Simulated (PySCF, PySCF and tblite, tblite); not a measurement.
**C9H10O: a path driven as ring inversion, and NMR exchange**

Aim: the barrier and rate of ring inversion in C9H10O (`c1ccc2c(c1)CCOC2`), and what it does to NMR lines.

Programs: PySCF 2.14.0 with density-fitted response routines of our own, and tblite 0.8.0. All values are computed, except where a source is named. Atoms count from 0 throughout.

## 1. The starting structure

20 atoms, charge 0, multiplicity 1; geometry from: force field or distance geometry start.

Bonds of the start (Å): C0–C1 1.39, C0–C5 1.41, C0–H10 1.08, C1–C2 1.39, C1–H11 1.09, C2–C3 1.42, C2–H12 1.08, C3–C4 1.40, C3–C9 1.52, C4–C5 1.40, C4–C6 1.51, C5–H13 1.09, C6–C7 1.52, C6–H14 1.09, C6–H15 1.10, C7–H16 1.10, C7–H17 1.10, C7–O8 1.44, C9–H18 1.10, C9–H19 1.09, O8–C9 1.43.

## 2. GFN2-xTB relaxation, start minimum

What the job is given:

```
{"job": {"xc": "GFN2-xTB", "basis": "xTB", "kind": "relax"}, "charge": 0, "multiplicity": 1}
C      2.468000     0.867000     0.237900
C      2.586000    -0.512700     0.199200
C      1.473300    -1.326400     0.045400
C      0.194100    -0.738100    -0.108600
C      0.062700     0.651700    -0.042000
C      1.195800     1.454800     0.103600
C     -1.295000     1.280300    -0.234000
C     -2.392600     0.272500     0.076300
O     -2.183900    -0.922500    -0.693100
C     -1.028600    -1.626800    -0.244400
H      3.336100     1.494300     0.360500
H      3.569000    -0.974700     0.315000
H      1.576000    -2.402500     0.030500
H      1.115400     2.538300     0.120100
H     -1.378300     1.615000    -1.271400
H     -1.413100     2.151900     0.432900
H     -2.442000     0.019900     1.142500
H     -3.372200     0.679100    -0.210500
H     -1.253000    -2.100900     0.716900
H     -0.822700    -2.409700    -0.979700
```

Run with:

```sh
$ OMP_NUM_THREADS=1 python ens_run.py task.json out
```

One launch serves the whole session.

The program printed:

```text
step      E/eV     max force
  0    -773.59039    1.165
  1    -773.63835    0.546
  2    -773.65382    0.255
  3    -773.66571    0.209
  4    -773.67043    0.157
  5    -773.67295    0.108
  6    -773.67486    0.095
  7    -773.67630    0.075
  8    -773.67696    0.051
  9    -773.67729    0.039
 10    -773.67754    0.038
 11    -773.67774    0.038
 12    -773.67790    0.029
 13    -773.67804    0.030
 14    -773.67816    0.025
 15    -773.67824    0.021
 16    -773.67829    0.014
 17    -773.67833    0.013
 18    -773.67836    0.013
 19    -773.67838    0.011
 20    -773.67840    0.009
 21    -773.67841    0.007
 22    -773.67842    0.006
 23    -773.67843    0.006
 24    -773.67843    0.006
 25    -773.67844    0.006
 26    -773.67844    0.005
 27    -773.67845    0.005
 28    -773.67845    0.008
 29    -773.67846    0.008
 30    -773.67847    0.007
 31    -773.67847    0.006
 32    -773.67848    0.006
 33    -773.67849    0.007
 34    -773.67849    0.008
 35    -773.67850    0.008
 36    -773.67851    0.009
 37    -773.67852    0.011
 38    -773.67854    0.012
 39    -773.67855    0.007
 40    -773.67856    0.007
 41    -773.67857    0.007
 42    -773.67857    0.010
 43    -773.67858    0.009
 44    -773.67859    0.005
 45    -773.67859    0.005
 46    -773.67860    0.005
 47    -773.67860    0.006
 48    -773.67861    0.005
 49    -773.67861    0.005
 50    -773.67862    0.005
 51    -773.67862    0.006
 52    -773.67863    0.006
 53    -773.67863    0.005
 54    -773.67864    0.004
 55    -773.67864    0.004
 56    -773.67864    0.003
 57    -773.67864    0.002
```

Relaxing gained 0.088 eV and moved the atoms by 0.03 Å on average (rms).

## 3. Relaxed scan, ring torsion 5 driven

What the job is given:

```
{"job": {"xc": "GFN2-xTB", "basis": "xTB", "coordinate": [["t", [8, 9, 3, 4], 1.0]], "kind": "drive"}, "charge": 0, "multiplicity": 1}
C      2.448667     0.861433     0.242632
C      2.573609    -0.518437     0.215211
C      1.451615    -1.306829     0.046941
C      0.196745    -0.728332    -0.098912
C      0.068828     0.656965    -0.068210
C      1.202716     1.441722     0.102151
C     -1.287803     1.282994    -0.238217
C     -2.378984     0.259617     0.075308
O     -2.180409    -0.923915    -0.661683
C     -1.019843    -1.605624    -0.250725
H      3.322185     1.482481     0.374956
H      3.544934    -0.977523     0.324236
H      1.542000    -2.383643     0.026060
H      1.099645     2.517432     0.124797
H     -1.398326     1.612831    -1.275732
H     -1.391056     2.156767     0.407766
H     -2.383742     0.036352     1.153763
H     -3.363900     0.632671    -0.213485
H     -1.207382    -2.109473     0.715977
H     -0.844648    -2.376811    -1.005872
```

The program printed:

```text
point  coordinate     E/eV
  0      7.300     -773.67291
  1      0.300     -773.66046
  2     -6.700     -773.64458
  3    -13.700     -773.62424
```

The highest point is number 3, 1.1 kcal/mol above the first.

## 4. Relaxed scan, ring torsion 3 driven

What the job is given:

```
{"job": {"xc": "GFN2-xTB", "basis": "xTB", "coordinate": [["t", [6, 7, 8, 9], 1.0]], "kind": "drive"}, "charge": 0, "multiplicity": 1}
C      2.448428     0.861632     0.233177
C      2.572670    -0.518423     0.209255
C      1.450118    -1.306903     0.045086
C      0.195290    -0.728183    -0.100176
C      0.067940     0.657165    -0.072003
C      1.202342     1.441993     0.094310
C     -1.288754     1.283231    -0.240754
C     -2.379609     0.261126     0.077934
O     -2.183488    -0.924215    -0.656812
C     -1.021622    -1.605477    -0.248681
H      3.322429     1.482852     0.361665
H      3.543961    -0.977644     0.317980
H      1.539728    -2.383867     0.026532
H      1.099113     2.517706     0.115648
H     -1.401431     1.610120    -1.278946
H     -1.390276     2.158969     0.402832
H     -2.381633     0.040622     1.156947
H     -3.365105     0.633827    -0.209518
H     -1.206359    -2.109500     0.718474
H     -0.847972    -2.376527    -1.004403
```

The program printed:

```text
point  coordinate     E/eV
  0     54.600     -773.63145
  1     40.400     -773.58652
  2     26.900     -773.57989
  3     13.500     -773.57535
  4      0.000     -773.56913
  5    -13.400     -773.56424
  6    -26.800     -773.55641
  7    -40.400     -773.54879
  8    -54.700     -773.63216
  9    -67.200     -773.67712
```

The highest point is number 7, 1.9 kcal/mol above the first.

## 5. Nudged elastic band, leg 1

What the job is given:

```
{"job": {"xc": "GFN2-xTB", "basis": "xTB", "kind": "neb"}, "charge": 0, "multiplicity": 1}
C      2.448667     0.861433     0.242632
C      2.573609    -0.518437     0.215211
C      1.451615    -1.306829     0.046941
C      0.196745    -0.728332    -0.098912
C      0.068828     0.656965    -0.068210
C      1.202716     1.441722     0.102151
C     -1.287803     1.282994    -0.238217
C     -2.378984     0.259617     0.075308
O     -2.180409    -0.923915    -0.661683
C     -1.019843    -1.605624    -0.250725
H      3.322185     1.482481     0.374956
H      3.544934    -0.977523     0.324236
H      1.542000    -2.383643     0.026060
H      1.099645     2.517432     0.124797
H     -1.398326     1.612831    -1.275732
H     -1.391056     2.156767     0.407766
H     -2.383742     0.036352     1.153763
H     -3.363900     0.632671    -0.213485
H     -1.207382    -2.109473     0.715977
H     -0.844648    -2.376811    -1.005872
```

The program printed:

```text
image   E - E0 / eV
  0       0.0000
  1       0.0131
  2       0.0724
  3       0.1064
  4       0.1289
  5       0.0765
  6       0.0000
```

The highest point is number 4, 3.0 kcal/mol above the first.

## 6. Saddle search, leg 1

What the job is given:

```
{"job": {"xc": "GFN2-xTB", "basis": "xTB", "kind": "saddle"}, "charge": 0, "multiplicity": 1}
C      2.463017     0.835381     0.306636
C      2.604925    -0.540902     0.240639
C      1.494457    -1.342142     0.043247
C      0.244682    -0.766091    -0.115734
C      0.101145     0.618567    -0.070378
C      1.215183     1.413802     0.152807
C     -1.262689     1.194669    -0.317156
C     -2.402153     0.297963     0.222702
O     -2.000881    -0.992391     0.619065
C     -1.027286    -1.555347    -0.237334
H      3.326927     1.459661     0.480810
H      3.580298    -0.990038     0.357216
H      1.595286    -2.417638     0.010465
H      1.105039     2.487750     0.202382
H     -1.383119     1.301658    -1.400161
H     -1.335385     2.191802     0.118331
H     -2.847843     0.739862     1.117001
H     -3.186911     0.211478    -0.546994
H     -0.891459    -2.586463     0.094463
H     -1.393232    -1.561580    -1.278008
```

The program printed:

```text
step      E/eV     max force
  0    -773.54972   0.0175
  1    -773.54954   0.0676
  2    -773.54998   0.0193
  3    -773.54980   0.0185
  4    -773.54982   0.0028
lowest wavenumbers (cm-1): -84.4 145.8 174.9 293.3 345.1 381.1
```

Point group C1; 1 imaginary mode, 84i cm⁻¹, carried by C7, H16, H17, C6. Steps downhill from it reached both ends.

## 7. Shieldings, start: PBE0/pcSseg-1 in tetrahydrofuran

What the job is given:

```
{"job": {"kind": "nmr", "xc": "PBE0", "basis": "pcSseg-1", "solvent": "tetrahydrofuran", "pop": false}, "charge": 0, "multiplicity": 1}
C      2.448667     0.861433     0.242632
C      2.573609    -0.518437     0.215211
C      1.451615    -1.306829     0.046941
C      0.196745    -0.728332    -0.098912
C      0.068828     0.656965    -0.068210
C      1.202716     1.441722     0.102151
C     -1.287803     1.282994    -0.238217
C     -2.378984     0.259617     0.075308
O     -2.180409    -0.923915    -0.661683
C     -1.019843    -1.605624    -0.250725
H      3.322185     1.482481     0.374956
H      3.544934    -0.977523     0.324236
H      1.542000    -2.383643     0.026060
H      1.099645     2.517432     0.124797
H     -1.398326     1.612831    -1.275732
H     -1.391056     2.156767     0.407766
H     -2.383742     0.036352     1.153763
H     -3.363900     0.632671    -0.213485
H     -1.207382    -2.109473     0.715977
H     -0.844648    -2.376811    -1.005872
```

The program printed:

```text
coarse grid: 17064 points
cycle   1  E = -423.5130183508  dE =  1.810e+00  |g| = 5.736e-01  |ddm| = 4.435e+00
cycle   2  E = -423.4817869686  dE =  3.123e-02  |g| = 7.344e-01  |ddm| = 1.358e+00
cycle   3  E = -423.5812805873  dE = -9.949e-02  |g| = 9.511e-02  |ddm| = 7.936e-01
cycle   4  E = -423.5829149383  dE = -1.634e-03  |g| = 3.188e-02  |ddm| = 1.108e-01
cycle   5  E = -423.5831499898  dE = -2.351e-04  |g| = 8.752e-03  |ddm| = 4.379e-02
cycle   6  E = -423.5831647720  dE = -1.478e-05  |g| = 4.211e-03  |ddm| = 1.234e-02
cycle   7  E = -423.5831694096  dE = -4.638e-06  |g| = 3.261e-04  |ddm| = 3.843e-03
final grid: 165800 points
cycle   8  E = -423.6538854821  dE = -4.402e-05  |g| = 1.205e-02  |ddm| = 5.739e-02
cycle   9  E = -423.6538648968  dE =  2.059e-05  |g| = 1.642e-02  |ddm| = 2.498e-02
cycle  10  E = -423.6539151840  dE = -5.029e-05  |g| = 1.652e-03  |ddm| = 1.428e-02
cycle  11  E = -423.6539157710  dE = -5.869e-07  |g| = 1.787e-04  |ddm| = 1.716e-03
cycle  12  E = -423.6539157748  dE = -3.850e-09  |g| = 1.211e-04  |ddm| = 2.513e-04
cycle  13  E = -423.6539157786  dE = -3.817e-09  |g| = 2.722e-05  |ddm| = 1.466e-04
cycle  14  E = -423.6539157788  dE = -1.876e-10  |g| = 5.587e-06  |ddm| = 3.718e-05
converged SCF energy = -423.6539157788

GIAO shielding tensors (ppm)
atom      isotropic    diamagn.    paramagn.     s11        s22        s33       span
  0 C       55.233     254.392    -199.159    -53.534     40.690    178.543    232.076
  1 C       55.462     254.404    -198.942    -52.925     40.375    178.936    231.861
  2 C       56.929     249.721    -192.792    -46.813     42.399    175.202    222.014
  3 C       46.118     262.877    -216.759    -52.636     14.803    176.188    228.825
  4 C       47.287     259.300    -212.013    -51.712     12.697    180.875    232.587
  5 C       51.928     249.399    -197.471    -52.462     42.449    165.796    218.259
  6 C      155.186     245.369     -90.183    146.486    156.772    162.300     15.814
  7 C      118.709     246.428    -127.719     93.215    103.781    159.131     65.916
  8 O      308.158     396.196     -88.038    268.881    317.631    337.963     69.081
  9 C      115.417     240.884    -125.467     89.523     98.973    157.754     68.231
 10 H       24.101      29.955      -5.855     20.684     24.997     26.622      5.938
 11 H       24.089      29.843      -5.754     20.628     25.072     26.568      5.940
 12 H       24.298      32.040      -7.743     20.529     23.857     28.506      7.977
 13 H       24.118      32.180      -8.062     20.490     23.407     28.456      7.966
 14 H       28.524      29.218      -0.694     24.175     27.243     34.152      9.977
 15 H       29.125      30.012      -0.887     23.927     28.385     35.062     11.135
 16 H       27.918      29.872      -1.954     22.882     27.736     33.138     10.256
 17 H       27.284      27.786      -0.503     22.126     26.787     32.938     10.812
 18 H       26.581      28.571      -1.990     20.799     27.574     31.371     10.572
 19 H       26.529      28.268      -1.738     20.945     26.873     31.771     10.826
```

Wall time 71 s (1 thread of Arm Neoverse N1, shared host); peak memory 1.2 GiB.

Key values: HOMO -6.99 eV, LUMO -0.28 eV; dipole 1.39 D.

## 8. Shieldings, saddle of leg 1: PBE0/pcSseg-1 in tetrahydrofuran

What the job is given:

```
{"job": {"kind": "nmr", "xc": "PBE0", "basis": "pcSseg-1", "solvent": "tetrahydrofuran", "pop": false}, "charge": 0, "multiplicity": 1}
C      2.468386     0.834570     0.283819
C      2.607278    -0.542692     0.231886
C      1.492959    -1.343172     0.053778
C      0.242292    -0.766599    -0.099612
C      0.100180     0.617794    -0.058433
C      1.219265     1.412340     0.143975
C     -1.262048     1.206780    -0.287673
C     -2.412049     0.292198     0.197872
O     -2.013370    -0.992436     0.613212
C     -1.026541    -1.560475    -0.223245
H      3.335933     1.459662     0.436138
H      3.582866    -0.992557     0.341966
H      1.591226    -2.418948     0.030124
H      1.110816     2.486910     0.185787
H     -1.373309     1.370905    -1.364377
H     -1.331366     2.181659     0.196841
H     -2.903934     0.726200     1.071426
H     -3.160248     0.195576    -0.606380
H     -0.890670    -2.587218     0.122119
H     -1.377666    -1.580497    -1.269224
```

The program printed:

```text
coarse grid: 17064 points
cycle   1  E = -423.5065325233  dE =  1.801e+00  |g| = 5.748e-01  |ddm| = 4.407e+00
cycle   2  E = -423.4743324084  dE =  3.220e-02  |g| = 7.398e-01  |ddm| = 1.481e+00
cycle   3  E = -423.5748138712  dE = -1.005e-01  |g| = 9.436e-02  |ddm| = 8.931e-01
cycle   4  E = -423.5764119263  dE = -1.598e-03  |g| = 3.065e-02  |ddm| = 1.137e-01
cycle   5  E = -423.5766316328  dE = -2.197e-04  |g| = 7.062e-03  |ddm| = 4.200e-02
cycle   6  E = -423.5766397475  dE = -8.115e-06  |g| = 3.877e-03  |ddm| = 1.093e-02
cycle   7  E = -423.5766437124  dE = -3.965e-06  |g| = 3.468e-04  |ddm| = 3.660e-03
final grid: 165800 points
cycle   8  E = -423.6479952205  dE = -4.487e-05  |g| = 1.158e-02  |ddm| = 5.732e-02
cycle   9  E = -423.6479768243  dE =  1.840e-05  |g| = 1.567e-02  |ddm| = 2.479e-02
cycle  10  E = -423.6480230535  dE = -4.623e-05  |g| = 1.651e-03  |ddm| = 1.448e-02
cycle  11  E = -423.6480236317  dE = -5.781e-07  |g| = 1.585e-04  |ddm| = 1.873e-03
cycle  12  E = -423.6480236352  dE = -3.540e-09  |g| = 9.186e-05  |ddm| = 2.164e-04
cycle  13  E = -423.6480236372  dE = -1.994e-09  |g| = 3.281e-05  |ddm| = 1.244e-04
cycle  14  E = -423.6480236375  dE = -2.834e-10  |g| = 5.049e-06  |ddm| = 4.109e-05
converged SCF energy = -423.6480236375

GIAO shielding tensors (ppm)
atom      isotropic    diamagn.    paramagn.     s11        s22        s33       span
  0 C       53.805     254.194    -200.389    -56.363     39.575    178.204    234.567
  1 C       56.264     254.357    -198.093    -51.475     41.335    178.932    230.407
  2 C       56.329     249.471    -193.142    -45.296     43.956    170.326    215.622
  3 C       42.050     262.352    -220.303    -54.826      4.462    176.513    231.339
  4 C       46.379     260.303    -213.924    -57.658     15.513    181.282    238.940
  5 C       52.385     249.239    -196.854    -52.760     44.097    165.817    218.577
  6 C      158.343     246.529     -88.186    148.760    157.048    169.222     20.461
  7 C      121.700     240.678    -118.978     94.559    104.532    166.010     71.450
  8 O      310.863     397.174     -86.311    249.946    323.625    359.019    109.073
  9 C      116.236     242.308    -126.072     97.219    100.883    150.605     53.386
 10 H       23.984      29.895      -5.911     20.470     24.860     26.621      6.151
 11 H       24.093      29.791      -5.698     20.544     25.168     26.567      6.023
 12 H       24.143      31.991      -7.848     20.407     23.992     28.030      7.623
 13 H       23.999      32.276      -8.277     20.117     23.449     28.430      8.313
 14 H       28.740      29.830      -1.090     23.837     27.518     34.867     11.030
 15 H       28.619      30.413      -1.795     22.912     28.368     34.576     11.664
 16 H       27.361      27.789      -0.428     21.622     26.840     33.622     12.000
 17 H       27.369      27.426      -0.057     21.303     27.558     33.246     11.944
 18 H       26.952      29.399      -2.447     21.559     26.797     32.500     10.941
 19 H       27.221      28.857      -1.636     23.444     26.190     32.029      8.585
```

Run time: 72 s. Hardware: 1 thread of Arm Neoverse N1, shared host; peak memory 1.2 GiB.

Key values: HOMO -6.98 eV, LUMO -0.19 eV; dipole 1.72 D.

## 9. Barriers, rates and exchange

What the job is given:

```
{"job": {"smiles": "c1ccc2c(c1)CCOC2", "charge": 0, "mult": 1, "motion": "ring", "what": "6-membered ring", "atoms": [3, 4, 6, 7, 8, 9], "ring": [3, 4, 6, 7, 8, 9], "study": "path", "level": {"kind": "nmr", "xc": "PBE0", "basis": "pcSseg-1", "solvent": "tetrahydrofuran"}, "fields": [270, 360, 600], "first": 4, "seed": 560, "kind": "path"}, "charge": 0, "multiplicity": 1}
C      2.448667     0.861433     0.242632
C      2.573609    -0.518437     0.215211
C      1.451615    -1.306829     0.046941
C      0.196745    -0.728332    -0.098912
C      0.068828     0.656965    -0.068210
C      1.202716     1.441722     0.102151
C     -1.287803     1.282994    -0.238217
C     -2.378984     0.259617     0.075308
O     -2.180409    -0.923915    -0.661683
C     -1.019843    -1.605624    -0.250725
H      3.322185     1.482481     0.374956
H      3.544934    -0.977523     0.324236
H      1.542000    -2.383643     0.026060
H      1.099645     2.517432     0.124797
H     -1.398326     1.612831    -1.275732
H     -1.391056     2.156767     0.407766
H     -2.383742     0.036352     1.153763
H     -3.363900     0.632671    -0.213485
H     -1.207382    -2.109473     0.715977
H     -0.844648    -2.376811    -1.005872
```

The program printed:

```text
stationary points (kcal/mol above the start)
  n  kind          group   xTB      DFT    lowest mode
  0  minimum      C1       0.00     0.00      93.2
  1  saddle       C1       2.97     3.71     -84.4
  2  minimum      C1       0.00     0.00      93.1

GFN2-xTB energies: T/K, barrier G, reaction G (kcal/mol), k forward, k back (1/s)
 150.00     3.00    -0.00   2.67e+08   2.65e+08
 200.00     3.07    -0.00   3.67e+09   3.65e+09
 250.00     3.16    -0.00    1.8e+10   1.79e+10
 298.15     3.26    -0.00   5.08e+10   5.06e+10
 350.00     3.38    -0.00   1.14e+11   1.13e+11
 400.00     3.50    -0.00   2.03e+11   2.03e+11
 500.00     3.78    -0.00   4.64e+11   4.62e+11

PBE0/pcSseg-1 + D3(BJ), IEF-PCM tetrahydrofuran energies: T/K, barrier G, reaction G (kcal/mol), k forward, k back (1/s)
 150.00     3.74    -0.00    2.2e+07   2.19e+07
 200.00     3.82    -0.00   5.64e+08   5.61e+08
 250.00     3.90    -0.00   4.03e+09   4.01e+09
 298.15     4.00    -0.00   1.45e+10   1.44e+10
 350.00     4.12    -0.00    3.9e+10   3.88e+10
 400.00     4.25    -0.00   7.98e+10   7.95e+10
 500.00     4.52    -0.00    2.2e+11   2.19e+11
```

Barriers by level (kcal/mol; entropies in cal/(mol K)). Zero-point and thermal terms come from xTB in every row. ΔG‡ leaves symmetry out; the rate counts equivalent paths (a factor of 2); effective ΔG‡, where given, is the barrier that would give that rate by Eyring's equation alone:

```
                                          level   ΔE‡  with zero-point   ΔH‡   ΔS‡  ΔG‡ (298 K)  ΔE of reaction  k at 298 K (1/s)  effective ΔG‡
                                       GFN2-xTB  2.97             2.88  2.47  -2.7         3.26            0.00           5.1e+10           2.85
PBE0/pcSseg-1 + D3(BJ), IEF-PCM tetrahydrofuran  3.71             3.62  3.21  -2.7         4.00            0.00           1.4e+10           3.59
```

Sites that the driver pairs across this motion, and where their lines would merge (no couplings; faster rotations or exchange between molecules can average them sooner):

```
nucleus  sites: shielding (ppm)  proton frequency (MHz)  spread (Hz)  coalescence (K)  lines at 298 K
     1H  H16: 27.92; H17: 27.28                     270          172               81               1
     1H  H16: 27.92; H17: 27.28                     360          229               82               1
     1H  H16: 27.92; H17: 27.28                     600          381               84               1
     1H  H14: 28.52; H15: 29.12                     270          162               80               1
     1H  H14: 28.52; H15: 29.12                     360          216               82               1
     1H  H14: 28.52; H15: 29.12                     600          361               83               1
     1H  H18: 26.58; H19: 26.53                     270           14               73               1
     1H  H18: 26.58; H19: 26.53                     360           19               74               1
     1H  H18: 26.58; H19: 26.53                     600           31               75               1
```

[end of part 1 of 2]
